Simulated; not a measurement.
# La2SiF2: what a guessed cell relaxes into, part 2 of 3

Aim: relax a trial structure of La2SiF2 and see where it ends.

DFT PBE, scalar-relativistic, plane waves, PAW. The steps go on from the part before.

## 4. Full relaxation

The end of the coarse run is made exact in the group found at a tolerance of 0.06 Å and reduced to its primitive cell.

Input file input.yaml:

```yaml
crystal:
  lattice:
    - [-1.7565738036, 1.7565738036, 7.7457833665]
    - [1.7565738036, -1.7565738036, 7.7457833665]
    - [1.7565738036, 1.7565738036, -7.7457833665]
  atoms:
    - { symbol: La, position: [0.3727789458, 0.3727789458, 0.0] }
    - { symbol: La, position: [0.6272210542, 0.6272210542, 0.0] }
    - { symbol: Si, position: [0.0, 0.0, 0.0] }
    - { symbol: F, position: [0.2094349727, 0.2094349727, 0.0] }
    - { symbol: F, position: [0.7905650273, 0.7905650273, 0.0] }
basis:
  ecutwfc: 420
kpoints:
  mp_grid: { grid: [16, 16, 16] }
hamiltonian:
  xc: pbe
scf:
  occupations: { method: gaussian, width: 0.1 }
output:
  forces: true
  stress: true
  eigenvalues: true
  write_density: true
  write_potential: true
  elf: true
  volumetric_format: npy
relax:
  adjacent_minimum: "off"
  f_tol: 0.01
  max_steps: 80
  cell: { stress_tol: 0.05 }
```

Command:

```console
dft run input.yaml --threads 1 --pin off --max-ram 2560MiB --backend cpu --events-out ev --progress --plain --runs-dir out
```

Log:

```text
Warning: RAYON_NUM_THREADS=1 ignored (pool sized by the plan → 1); use --threads N
basis.fft_grid_basis auto: the FFT boxes are laid along the combinations [[1, -1, 0], [0, 1, 0], [1, 0, 1]] of the cell's own vectors, 4.968, 8.134 and 3.513 Å long. The dense box has 36×60×24 points. Along the cell's own vectors, as sized, it would have 60×60×60, 4.17 times as many. Of the 16 symmetry operations that the crystal satisfies within crystal.symmetry.tolerance (time reversal apart; of a slab, those that keep its plane) the dense box along the cell's own vectors carries 16, and the one as laid loses 14 of those. basis.fft_grid_basis: typed keeps the cell's own vectors: state it where this run's energies or levels are differenced outside the engine with another run's, or held beside a run that keeps those vectors. Those combinations have planes normal to reciprocal vector 3, as the cell's own vectors have. Each planar average written beside output.write_density, output.write_potential has a row for each plane of the box: 24. The volumetric files lie along those combinations, not along the cell's own vectors: a cube or XSF file states them, and fields.json those of NumPy files.
Engine: dft, aarch64-unknown-linux-gnu
Pseudopotentials: kind: paw
Pseudopotential: La, paw, valence charge 11, recommended cutoff 420 eV (normal), La.paw
Pseudopotential: Si, paw, valence charge 4, recommended cutoff 420 eV (normal), Si.paw
Pseudopotential: F, paw, valence charge 7, recommended cutoff 420 eV (normal), F.paw
Functional definition: PBE
  parameter kappa = 0.804
  parameter beta = 0.06672455060314922
  exchange = pbe_x(kappa = kappa, mu = beta*pi^2/3)
  correlation = pbe_c(beta = beta)
Crystal: 5 atoms, lattice volume = 95.600 Å³
Basis set: ecut = 420 eV, 1857 PW (Γ), FFT grids on a1−a2, a2, a1+a3, exchange–correlation on 72×120×48 points (8 copies of the dense FFT grid, shifted against one another)
Bands: 25, of which v1, the nominal top of the filled ones, is band 20 counted from 1 (19 counted from 0)
Symmetry: 16 space group operations
Space group: I4/mmm (ITA 139), of the structure as read, at distance tolerance 4.6e-5 Å
k-points: 349 of 4096
Non-local potential: La, projectors of the file, l = 0: 3, l = 1: 2, l = 2: 2, l = 3: 3
Non-local potential: Si, projectors of the file, l = 0: 2, l = 1: 2, l = 2: 2
Non-local potential: F, projectors of the file, l = 0: 2, l = 1: 2, l = 2: 1
PAW form: soft (Blöchl's): semilocal exchange-correlation on the pseudo side does not see the compensation charge
PAW one-centre angular grid: La, 590 points (default); XC on 64 Gauss nodes
PAW one-centre angular grid: Si, 110 points (default); XC on 64 Gauss nodes
PAW one-centre angular grid: F, 110 points (default); XC on 64 Gauss nodes
Initial density: superposition of atomic densities (neutral atoms: chi_scale 0, normalization atom), corrected by the library's trained network
Initial wavefunctions: pseudopotential atomic-orbital guess
Functional: x = pbe(κ = 0.804, μ = 0.2195149727645171), c = pbe(β = 0.06672455060314922)
SCF iter   1: F=—  HF=-14758.321210 eV  |F-HF|=—  |Δ(HF+E_count)|=         —  Δρ=5.19e-3  dr2=4.64e-2  ethr=1.77e-3  ⟨swp⟩=5.7  Hψ=42600  notcnv=0
preconditioner: auto → Kerker (q_TF=auto, 2.360 Å⁻¹)  [metal: Δε(μ)=0.006 eV  Ē_g=10.624 eV  σ=0.100 eV  W_gap=0.03  n_scr=20 (ndim 8)  ℏωp=21.5 eV  f_vac=0.000  D(μ)=2.19/eV (n_scr^D=12)]
SCF iter   2: F=—  HF=-14758.317544 eV  |F-HF|=—  |Δ(HF+E_count)|=   3.67e-3  Δρ=3.13e-3  dr2=1.57e-2  ethr=1.16e-4  ⟨swp⟩=2.8  Hψ=14037  notcnv=0  defer=83
SCF iter   3: F=—  HF=-14758.316730 eV  |F-HF|=—  |Δ(HF+E_count)|=   8.14e-4  Δρ=8.60e-4  dr2=7.05e-4  ethr=3.93e-5  ⟨swp⟩=2.5  Hψ=12743  notcnv=0  defer=83
SCF iter   4: F=—  HF=-14758.316782 eV  |F-HF|=—  |Δ(HF+E_count)|=   5.16e-5  Δρ=5.56e-4  dr2=2.51e-4  ethr=1.76e-6  ⟨swp⟩=2.0  Hψ=15063  notcnv=0  defer=83
SCF iter   5: F=—  HF=-14758.316747 eV  |F-HF|=—  |Δ(HF+E_count)|=   3.48e-5  Δρ=1.25e-4  dr2=2.78e-5  ethr=6.28e-7  ⟨swp⟩=2.0  Hψ=14122  notcnv=0  defer=83
SCF iter   6: F=—  HF=-14758.316680 eV  |F-HF|=—  |Δ(HF+E_count)|=   6.68e-5  Δρ=3.88e-5  dr2=6.77e-6  ethr=6.94e-8  ⟨swp⟩=2.2  Hψ=14533  notcnv=0  defer=77
SCF iter   7: F=—  HF=-14758.316679 eV  |F-HF|=—  |Δ(HF+E_count)|=   9.21e-7  Δρ=1.40e-5  dr2=9.03e-7  ethr=1.69e-8  ⟨swp⟩=2.7  Hψ=14314  notcnv=0  defer=77
SCF iter   8: F=-14758.316679 eV  HF=-14758.316679 eV  |F-HF|=4.95e-9  |Δ(HF+E_count)|=   9.74e-8  Δρ=4.87e-6  dr2=3.23e-8  ethr=2.50e-10  ⟨swp⟩=14.7  Hψ=77457  notcnv=0
SCF 1 converged in 8 iterations: F = -14758.316679 eV  dr2 = 3.23e-8
relax step   1: F+E_penalty+E_count = -14758.31667922 eV  Δ(F+E_penalty+E_count) = +0.000e0 eV  max|allowed force component| = 1.562e-1 eV/Å  Δτ_max = 0.0000 Å  P = +0.001 GPa  Ω = 95.600 Å³  (8 SCF iters, dr2 threshold 1.00e-7 eV, accepted)
Crystal: 5 atoms, lattice volume = 95.233 Å³
Basis set: ecut = 420 eV, 1851 PW (Γ), FFT grids on a1−a2, a2, a1+a3, exchange–correlation on 72×120×48 points (8 copies of the dense FFT grid, shifted against one another)
Initial density: handed on by an earlier stage of this run
Initial wavefunctions: those handed on with the density
iter 1 solved again at ethr=1.74e-3 eV; its pass at ethr=3.10e-3 eV (dr2=6.95e-1 eV) is discarded
SCF iter   1: F=—  HF=-14758.427968 eV  |F-HF|=—  |Δ(HF+E_count)|=         —  Δρ=1.16e-2  dr2=7.06e-1  ethr=1.74e-3  ⟨swp⟩=1.0  Hψ=65507  notcnv=0
preconditioner: auto → Kerker (q_TF=auto, 2.361 Å⁻¹)  [metal: Δε(μ)=0.004 eV  Ē_g=10.752 eV  σ=0.100 eV  W_gap=0.02  n_scr=20 (ndim 8)  ℏωp=21.5 eV  f_vac=0.000  D(μ)=3.03/eV (n_scr^D=22)]
SCF iter   2: F=—  HF=-14758.352911 eV  |F-HF|=—  |Δ(HF+E_count)|=   7.51e-2  Δρ=6.64e-3  dr2=2.83e-1  ethr=1.74e-3  ⟨swp⟩=3.5  Hψ=11551  notcnv=0  defer=2
SCF iter   3: F=—  HF=-14758.312677 eV  |F-HF|=—  |Δ(HF+E_count)|=   4.02e-2  Δρ=2.35e-3  dr2=1.00e-2  ethr=7.06e-4  ⟨swp⟩=3.9  Hψ=14070  notcnv=0  defer=21
SCF iter   4: F=—  HF=-14758.311432 eV  |F-HF|=—  |Δ(HF+E_count)|=   1.24e-3  Δρ=1.64e-3  dr2=6.41e-3  ethr=2.51e-5  ⟨swp⟩=2.1  Hψ=16421  notcnv=0  defer=29
SCF iter   5: F=—  HF=-14758.310325 eV  |F-HF|=—  |Δ(HF+E_count)|=   1.11e-3  Δρ=1.08e-3  dr2=1.45e-3  ethr=1.60e-5  ⟨swp⟩=2.0  Hψ=13357  notcnv=0  defer=29
SCF iter   6: F=—  HF=-14758.310007 eV  |F-HF|=—  |Δ(HF+E_count)|=   3.18e-4  Δρ=2.69e-4  dr2=1.41e-4  ethr=3.62e-6  ⟨swp⟩=2.0  Hψ=14276  notcnv=0  defer=29
SCF iter   7: F=—  HF=-14758.310048 eV  |F-HF|=—  |Δ(HF+E_count)|=   4.14e-5  Δρ=6.76e-5  dr2=8.35e-6  ethr=3.53e-7  ⟨swp⟩=2.3  Hψ=14142  notcnv=0  defer=29
SCF iter   8: F=—  HF=-14758.310051 eV  |F-HF|=—  |Δ(HF+E_count)|=   2.93e-6  Δρ=2.25e-5  dr2=8.72e-7  ethr=2.09e-8  ⟨swp⟩=2.0  Hψ=14262  notcnv=0  defer=29
SCF iter   9: F=-14758.310051 eV  HF=-14758.310051 eV  |F-HF|=7.57e-9  |Δ(HF+E_count)|=   2.01e-7  Δρ=5.48e-6  dr2=4.57e-8  ethr=1.25e-9  ⟨swp⟩=16.0  Hψ=85917  notcnv=0
SCF 2 converged in 9 iterations: F = -14758.310051 eV  dr2 = 4.57e-8
relax step   2: F+E_penalty+E_count = -14758.31005127 eV  Δ(F+E_penalty+E_count) = +6.628e-3 eV  max|allowed force component| = 4.596e-1 eV/Å  Δτ_max = 0.0674 Å  P = -0.076 GPa  Ω = 95.233 Å³  energy of the carried Pulay correction = +5.888e-4 eV  (9 SCF iters, dr2 threshold 5.00e-7 eV, rejected (line search))
Crystal: 5 atoms, lattice volume = 95.367 Å³
Basis set: ecut = 420 eV, 1843 PW (Γ), FFT grids on a1−a2, a2, a1+a3, exchange–correlation on 72×120×48 points (8 copies of the dense FFT grid, shifted against one another)
iter 1 solved again at ethr=7.95e-4 eV; its pass at ethr=3.10e-3 eV (dr2=3.18e-1 eV) is discarded
SCF iter   1: F=—  HF=-14758.384536 eV  |F-HF|=—  |Δ(HF+E_count)|=         —  Δρ=8.21e-3  dr2=3.25e-1  ethr=7.95e-4  ⟨swp⟩=1.0  Hψ=63194  notcnv=0
preconditioner: auto → Kerker (q_TF=auto, 2.360 Å⁻¹)  [metal: Δε(μ)=0.003 eV  Ē_g=10.611 eV  σ=0.100 eV  W_gap=0.02  n_scr=20 (ndim 8)  ℏωp=21.5 eV  f_vac=0.000  D(μ)=1.84/eV (n_scr^D=12)]
SCF iter   2: F=—  HF=-14758.349225 eV  |F-HF|=—  |Δ(HF+E_count)|=   3.53e-2  Δρ=4.68e-3  dr2=1.35e-1  ethr=7.95e-4  ⟨swp⟩=3.1  Hψ=11524  notcnv=0  defer=2
SCF iter   3: F=—  HF=-14758.328095 eV  |F-HF|=—  |Δ(HF+E_count)|=   2.11e-2  Δρ=1.50e-3  dr2=6.60e-3  ethr=3.37e-4  ⟨swp⟩=3.1  Hψ=12612  notcnv=0  defer=8
SCF iter   4: F=—  HF=-14758.326965 eV  |F-HF|=—  |Δ(HF+E_count)|=   1.13e-3  Δρ=1.06e-3  dr2=3.45e-3  ethr=1.65e-5  ⟨swp⟩=2.4  Hψ=16457  notcnv=0  defer=2
SCF iter   5: F=—  HF=-14758.326414 eV  |F-HF|=—  |Δ(HF+E_count)|=   5.51e-4  Δρ=9.82e-4  dr2=7.24e-4  ethr=8.62e-6  ⟨swp⟩=2.0  Hψ=13104  notcnv=0  defer=27
SCF iter   6: F=—  HF=-14758.326245 eV  |F-HF|=—  |Δ(HF+E_count)|=   1.69e-4  Δρ=2.14e-4  dr2=6.66e-5  ethr=1.81e-6  ⟨swp⟩=2.0  Hψ=14521  notcnv=0  defer=27
SCF iter   7: F=—  HF=-14758.326216 eV  |F-HF|=—  |Δ(HF+E_count)|=   2.87e-5  Δρ=4.83e-5  dr2=5.69e-6  ethr=1.67e-7  ⟨swp⟩=2.4  Hψ=14756  notcnv=0  defer=27
SCF iter   8: F=—  HF=-14758.326218 eV  |F-HF|=—  |Δ(HF+E_count)|=   1.47e-6  Δρ=1.49e-5  dr2=6.40e-7  ethr=1.42e-8  ⟨swp⟩=2.0  Hψ=13604  notcnv=0  defer=27
SCF iter   9: F=—  HF=-14758.326218 eV  |F-HF|=—  |Δ(HF+E_count)|=   1.84e-7  Δρ=3.41e-6  dr2=1.66e-8  ethr=1.60e-9  ⟨swp⟩=2.2  Hψ=13561  notcnv=0  defer=27
SCF iter  10: F=—  HF=-14758.326218 eV  |F-HF|=—  |Δ(HF+E_count)|=   5.80e-9  Δρ=8.51e-7  dr2=1.21e-9  ethr=4.15e-11  ⟨swp⟩=2.3  Hψ=14524  notcnv=0  defer=27
SCF iter  11: F=-14758.326218 eV  HF=-14758.326218 eV  |F-HF|=1.82e-12  |Δ(HF+E_count)|=  2.36e-10  Δρ=1.53e-7  dr2=3.03e-11  ethr=1.00e-12  ⟨swp⟩=11.0  Hψ=70333  notcnv=0
SCF 3 converged in 11 iterations: F = -14758.326218 eV  dr2 = 3.03e-11
relax step   3: F+E_penalty+E_count = -14758.32621755 eV  Δ(F+E_penalty+E_count) = -9.538e-3 eV  max|allowed force component| = 7.481e-2 eV/Å  Δτ_max = 0.0182 Å  P = -0.123 GPa  Ω = 95.367 Å³  energy of the carried Pulay correction = +3.732e-4 eV  (11 SCF iters, accepted)
[... 10 lines left out ...]
relax step   4: F+E_penalty+E_count = -14758.32862049 eV  Δ(F+E_penalty+E_count) = -2.403e-3 eV  max|allowed force component| = 4.773e-2 eV/Å  Δτ_max = 0.0087 Å  P = -0.090 GPa  Ω = 95.162 Å³  energy of the carried Pulay correction = +7.038e-4 eV  (5 SCF iters, dr2 threshold 3.50e-7 eV, accepted)
[... 12 lines left out ...]
relax step   5: F+E_penalty+E_count = -14758.33091085 eV  Δ(F+E_penalty+E_count) = -2.290e-3 eV  max|allowed force component| = 3.521e-3 eV/Å  Δτ_max = 0.0115 Å  P = +0.071 GPa  Ω = 94.782 Å³  energy of the carried Pulay correction = +1.317e-3 eV  (7 SCF iters, dr2 threshold 1.42e-7 eV, accepted)
[... 11 lines left out ...]
relax step   6: F+E_penalty+E_count = -14758.33086701 eV  Δ(F+E_penalty+E_count) = +4.383e-5 eV  max|allowed force component| = 2.022e-3 eV/Å  Δτ_max = 0.0010 Å  P = -0.028 GPa  Ω = 94.849 Å³  energy of the carried Pulay correction = +1.208e-3 eV  (7 SCF iters, dr2 threshold 6.71e-8 eV, accepted)
[... 11 lines left out ...]
relax step   7: F+E_penalty+E_count = -14758.33056841 eV  Δ(F+E_penalty+E_count) = +2.986e-4 eV  max|allowed force component| = 2.143e-3 eV/Å  Δτ_max = 0.0000 Å  P = -0.040 GPa  Ω = 94.849 Å³  stress off target by 8.08e-2 GPa  SCF on the basis re-selected at this cell (its energy is not comparable with the rows above)  (7 SCF iters)
[... 11 lines left out ...]
relax step   8: F+E_penalty+E_count = -14758.33085701 eV  Δ(F+E_penalty+E_count) = -2.886e-4 eV  max|allowed force component| = 5.841e-3 eV/Å  Δτ_max = 0.0012 Å  P = +0.031 GPa  Ω = 94.702 Å³  energy of the carried Pulay correction = +2.290e-4 eV  (7 SCF iters, dr2 threshold 1.63e-8 eV, accepted)
iter 1 solved again at ethr=4.84e-8 eV; its pass at ethr=3.10e-3 eV (dr2=1.94e-5 eV) is discarded
SCF iter   1: F=—  HF=-14758.330653 eV  |F-HF|=—  |Δ(HF+E_count)|=         —  Δρ=1.67e-5  dr2=4.89e-8  ethr=4.84e-8  ⟨swp⟩=6.6  Hψ=75560  notcnv=0
preconditioner: auto → Kerker (q_TF=auto, 2.363 Å⁻¹)  [metal: Δε(μ)=0.002 eV  Ē_g=10.668 eV  σ=0.100 eV  W_gap=0.01  n_scr=20 (ndim 8)  ℏωp=21.6 eV  f_vac=0.000  D(μ)=3.15/eV (n_scr^D=22)]
SCF iter   2: F=—  HF=-14758.330632 eV  |F-HF|=—  |Δ(HF+E_count)|=   2.09e-5  Δρ=7.70e-6  dr2=1.24e-8  ethr=1.22e-10  ⟨swp⟩=2.6  Hψ=16532  notcnv=0
SCF iter   3: F=—  HF=-14758.330632 eV  |F-HF|=—  |Δ(HF+E_count)|=   5.32e-8  Δρ=3.75e-6  dr2=2.60e-9  ethr=3.09e-11  ⟨swp⟩=2.0  Hψ=12940  notcnv=0
SCF iter   4: F=—  HF=-14758.330633 eV  |F-HF|=—  |Δ(HF+E_count)|=   1.59e-8  Δρ=3.07e-7  dr2=3.66e-10  ethr=6.50e-12  ⟨swp⟩=2.0  Hψ=14628  notcnv=0
SCF iter   5: F=—  HF=-14758.330633 eV  |F-HF|=—  |Δ(HF+E_count)|=  9.09e-12  Δρ=2.27e-7  dr2=1.98e-10  ethr=1.00e-12  ⟨swp⟩=1.3  Hψ=8981  notcnv=0
SCF iter   6: F=-14758.330633 eV  HF=-14758.330633 eV  |F-HF|=3.64e-12  |Δ(HF+E_count)|=  2.91e-11  Δρ=6.13e-8  dr2=1.11e-11  ethr=1.00e-12  ⟨swp⟩=5.9  Hψ=47597  notcnv=0
SCF 9 converged in 6 iterations: F = -14758.330633 eV  dr2 = 1.11e-11
relax step   9: F+E_penalty+E_count = -14758.33063251 eV  Δ(F+E_penalty+E_count) = +2.245e-4 eV  max|allowed force component| = 5.880e-3 eV/Å  Δτ_max = 0.0000 Å  P = +0.027 GPa  Ω = 94.702 Å³  stress off target by 3.15e-2 GPa  SCF on the basis re-selected at this cell (its energy is not comparable with the rows above)  (6 SCF iters)
basis re-selected at this cell: Δ(F+E_penalty+E_count) = +2.245e-4 eV, ΔP = -0.004 GPa vs the last step (what re-selecting the basis moved, of the pressure what is left beyond the Pulay correction that the steps carried, after the strain that the cell walked since its last selection, with what the two solves' SCF thresholds leave and, on support functions, any second-order correction that the steps lacked; it is no measure of the basis error at this ecutwfc). This SCF's stress stands 3.15e-2 GPa from its target on what of the cell is left free (relax.cell.stress_tol is 5.00e-2 GPa) and its largest allowed force component is 5.88e-3 eV/Å (relax.f_tol is 1.00e-2 eV/Å): within both
SCF converged after 6 iterations
Free energy (F): -14758.330633 eV
Harris-Foulkes:  -14758.330633 eV  (|F-HF|=3.64e-12)
Internal energy: -14758.314874 eV  (E = F + TS)
E sigma→0 (E₀):  -14758.322753 eV
Entropy (-TS):   -0.015759 eV (-3.152 meV/atom)
Fermi energy:    11.955370 eV
--- Per-component energies (eV) ---
  E_band       = -63.480131
  E_kinetic    = 838.517359
  E_local      = -2079.962119  (includes V_loc(G=0)·N_el)
  E_nonlocal   = 365.202553
  E_hartree    = 811.659984
  E_xc         = -494.752035
  E_vxc        = -548.184248  (∫ρ·V_xc dr)
  E_paw        = -11747.296194  (= ΣΔE_a)
  E_vpaw       = -262.377829  (= ΣTr[D̂ρ^β])
  E_aug_tail   = 0.004115  (compensation charges beyond the density's cutoff)
  E_ewald      = -2451.688537
  E_smearing   = -0.015759  (= −TS)
  E_closure    = -0.000000  (closes the sum)
  Σ components = -14758.330633   (vs F -14758.330633, Δ=0.00e0)
--- Forces (eV/Å), atoms counted from 1 ---
  atom   1  La     0.00000000    -0.00000000     0.00103194
  atom   2  La     0.00000000     0.00000000    -0.00103194
  atom   3  Si     0.00000000     0.00000000     0.00000000
  atom   4  F     -0.00000000    -0.00000000    -0.00588021
  atom   5  F     -0.00000000     0.00000000     0.00588021
  max |Σ_I F_I| component: 3.47e-18 eV/Å
--- Stress (GPa, compression-positive) ---
        0.031453       0.000000       0.000000
        0.000000       0.031453       0.000000
        0.000000       0.000000       0.018208
  P = ⅓ Tr σ = 0.0270 GPa (0.270 kbar)
--- Band table (eV; the first three rows and the last of 349) ---
  k-point 0: bands = ["-21.4021", "-21.3458", "-13.5161", "-13.0072", "-5.0637", "-4.9829", "-4.4427", "-4.4427", "-4.4150", "-4.4150", "4.1450", "4.4768", "4.9597", "4.9597", "5.2421", "5.9281", "5.9281", "9.9435", "10.7377", "10.8145", "12.1868", "12.7325", "12.7325", "13.1375", "13.2002"]
  k-point 1: bands = ["-21.3882", "-21.3335", "-13.5096", "-13.0209", "-5.0730", "-4.9752", "-4.4969", "-4.4777", "-4.4685", "-4.4446", "4.2029", "4.5056", "4.8896", "4.9266", "5.3549", "5.8565", "5.9226", "10.0274", "10.8369", "10.9897", "12.1971", "12.4720", "12.6030", "13.2001", "13.2965"]
  k-point 2: bands = ["-21.3487", "-21.2986", "-13.4897", "-13.0578", "-5.0939", "-4.9494", "-4.6472", "-4.6171", "-4.5836", "-4.5341", "4.3602", "4.5892", "4.8362", "4.8610", "5.4884", "5.6540", "5.9089", "10.2306", "10.9520", "11.4808", "11.9341", "12.2280", "12.7214", "13.2066", "13.2746"]
  k-point 348: bands = ["-21.3883", "-21.3599", "-13.5139", "-13.0073", "-5.2630", "-4.7743", "-4.4614", "-4.4614", "-4.3959", "-4.3959", "3.7841", "4.4542", "4.9543", "4.9543", "5.9106", "5.9305", "5.9305", "9.6708", "10.5552", "11.0470", "11.5536", "12.7389", "12.7389", "12.9808", "13.3053"]
--- Relaxed structure (7 steps of the walk, 6 accepted, 2 SCFs on fresh bases) ---
  F+E_penalty+E_count = -14758.33063251 eV   max|allowed force component| = 5.880e-3 eV/Å   (the final SCF, on the basis selected at the relaxed cell)
  cell:  # Å, volume = 94.7018 Å³
    - [-1.7315694135797732, 1.7315694135797732, 7.896206846752748]
    - [1.7315694135797732, -1.7315694135797732, 7.896206846752748]
    - [1.7315694135797732, 1.7315694135797732, -7.896206846752748]
  atoms:
    - { symbol: La, position: [0.3711760290873413, 0.3711760290873413, -5.8869428430329135e-34] }
    - { symbol: La, position: [0.6288239709126584, 0.6288239709126584, -5.39021146653169e-34] }
    - { symbol: Si, position: [-1.1197856910634558e-20, -1.1197856910635556e-20, -9.711818712401958e-34] }
    - { symbol: F, position: [0.20826405764946151, 0.20826405764946151, 8.445671864803578e-34] }
    - { symbol: F, position: [0.7917359423505387, 0.7917359423505387, 6.89088059881305e-34] }
```

Run time: 11 min. Hardware: 1 thread of Arm Neoverse V2, shared host; peak memory 0.93 GiB.

Relaxation path:

| step | energy from step 1 (eV/cell) | largest force component (eV/Å) | pressure (GPa) | volume (Å³) |
| --- | --- | --- | --- | --- |
| 1 | 0.0000 | 0.1562 | 0.00 | 95.60 |
| 2 | 0.0066 | 0.4596 | -0.08 | 95.23 |
| 3 | -0.0095 | 0.0748 | -0.12 | 95.37 |
| 4 | -0.0119 | 0.0477 | -0.09 | 95.16 |
| 5 | -0.0142 | 0.0035 | 0.07 | 94.78 |
| 6 | -0.0142 | 0.0020 | -0.03 | 94.85 |
| 7 | -0.0139 | 0.0021 | -0.04 | 94.85 |
| 8 | -0.0142 | 0.0058 | 0.03 | 94.70 |
| 9 | -0.0140 | 0.0059 | 0.03 | 94.70 |

Step 1 is the start. Steps 7, 9 each repeat the geometry before them on a plane-wave basis chosen anew, so the energy can jump there without any move. Step 2 was tried and not accepted.

Lengths and angles in the start's conventional setting:

|  | before | after | change |
| --- | --- | --- | --- |
| a (Å) | 3.513 | 3.463 | -1.4 % |
| b (Å) | 3.513 | 3.463 | -1.4 % |
| c (Å) | 15.492 | 15.792 | +1.9 % |
| volume (Å³/atom) | 19.12 | 18.94 | -0.9 % |
| shortest distance (Å) | 2.530 | 2.573 | +1.7 % |
| space group (0.01 Å) | I4/mmm | I4/mmm | same |

The run keeps the 16 symmetry operations of the start, so it could not have lowered the symmetry.

The maps below are laid out on this run's own conventional cell (a, b, c = 3.463, 3.463, 15.792 Å).

Density in a lattice plane of the grid's cell (edges 3.46 and 15.79 Å, at 0.000 of the third edge), which holds La and Si and F.

Values in e/Å³, 12 rows by 6 columns:
```
0.23 0.19 0.14 0.12 0.14 0.19
1.69 0.50 0.10 0.08 0.10 0.50
1.49 0.46 0.06 0.03 0.06 0.46
1.60 1.28 0.26 0.08 0.26 1.28
1.54 0.99 0.22 0.12 0.22 0.99
0.07 0.09 0.12 0.14 0.12 0.09
1.54 0.99 0.22 0.12 0.22 0.99
1.60 1.28 0.26 0.08 0.26 1.28
1.49 0.46 0.06 0.03 0.06 0.46
1.69 0.50 0.10 0.08 0.10 0.50
0.23 0.19 0.14 0.12 0.14 0.19
0.04 0.31 0.25 0.14 0.25 0.31
```
Columns run along the first of these edges and rows up along the second, over one cell in 6 and 12 even steps from the bottom left corner. Atoms in the plane (fractional): La at (0.00, 0.37), La at (0.00, 0.63), Si at (0.00, 0.00), F at (0.00, 0.21), F at (0.00, 0.79).

ELF in the same plane.

Values, 12 rows by 6 columns:
```
0.83 0.72 0.33 0.18 0.33 0.72
0.76 0.58 0.07 0.06 0.07 0.58
0.82 0.64 0.06 0.01 0.06 0.64
0.70 0.86 0.43 0.06 0.43 0.86
0.85 0.78 0.22 0.18 0.22 0.78
0.12 0.20 0.39 0.48 0.39 0.20
0.85 0.78 0.22 0.18 0.22 0.78
0.70 0.86 0.43 0.06 0.43 0.86
0.82 0.64 0.06 0.01 0.06 0.64
0.76 0.58 0.07 0.06 0.07 0.58
0.83 0.72 0.33 0.18 0.33 0.72
0.61 0.47 0.71 0.48 0.71 0.47
```
Columns run along the first of these edges and rows up along the second, over one cell in 6 and 12 even steps from the bottom left corner. Atoms in the plane (fractional): La at (0.00, 0.37), La at (0.00, 0.63), Si at (0.00, 0.00), F at (0.00, 0.21), F at (0.00, 0.79).

Both are smooth fields of the valence electrons: close to the nuclei they are not physical.

Outside the cores ELF peaks at 0.89 in the shell around Si, 1.0 Å from Si; 0.82 in the shell around F, 0.6 Å from F.

[end of part 2 of 3]
